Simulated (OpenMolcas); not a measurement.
# TiOF2 (SMILES [O]=[Ti]([F])[F]): a chain of runs, part 2 of 2

OpenMolcas 26.06.

**5. Overview of the runs**

| run | level | active rule | inactive | partner | energy (Eh) | dipole moment (D) of the reference | wall time |
| --- | --- | --- | --- | --- | --- | --- | --- |
| 1 | HF/STO-3G (RICD fitting) | – | – | base | -1109.917577 | 4.36 | 1.5 s |
| 2 | CASSCF(2,2)/STO-3G (RICD fitting) | frontier window | 23 | base | -1109.945742 | 4.07 | 2.6 s |
| 3 | CASPT2(2,2)/STO-3G (RICD fitting, ipea shift 0.25 Eh, pt2 variant SS) | frontier window | 23 | base | -1110.147284 | 4.07 | 1.5 s |
| 4 | CASPT2(2,2)/STO-3G (RICD fitting, ipea shift 0.25 Eh, pt2 variant SS) | frontier window | 23 | triplet | not converged | – | 6.3 s |

**6. Summary of results**

What follows sums up all 2 parts.

```
                                                 quantity           value
                  run 3, CASPT2(2,2)/STO-3G: total energy  -1110.14728 Eh
run 3, CASPT2(2,2)/STO-3G: dipole moment (CASSCF density)          4.07 D
```

**Reading.** Below the HF energy at the same shape and in the same basis (STO-3G): CASSCF(2,2) -28.2 mEh; CASPT2(2,2) -229.7 mEh. Active-space methods hold only the correlation inside their space unless a perturbation or CI step follows. In runs 1, 2, 3 the basis is minimal, so the values are rough. All runs together took 12 s, the longest 6.3 s. 1 of the 4 runs did not end normally.

Hardware for the timed runs behind this: one thread of Arm Neoverse V2. The hosts were shared with other jobs.
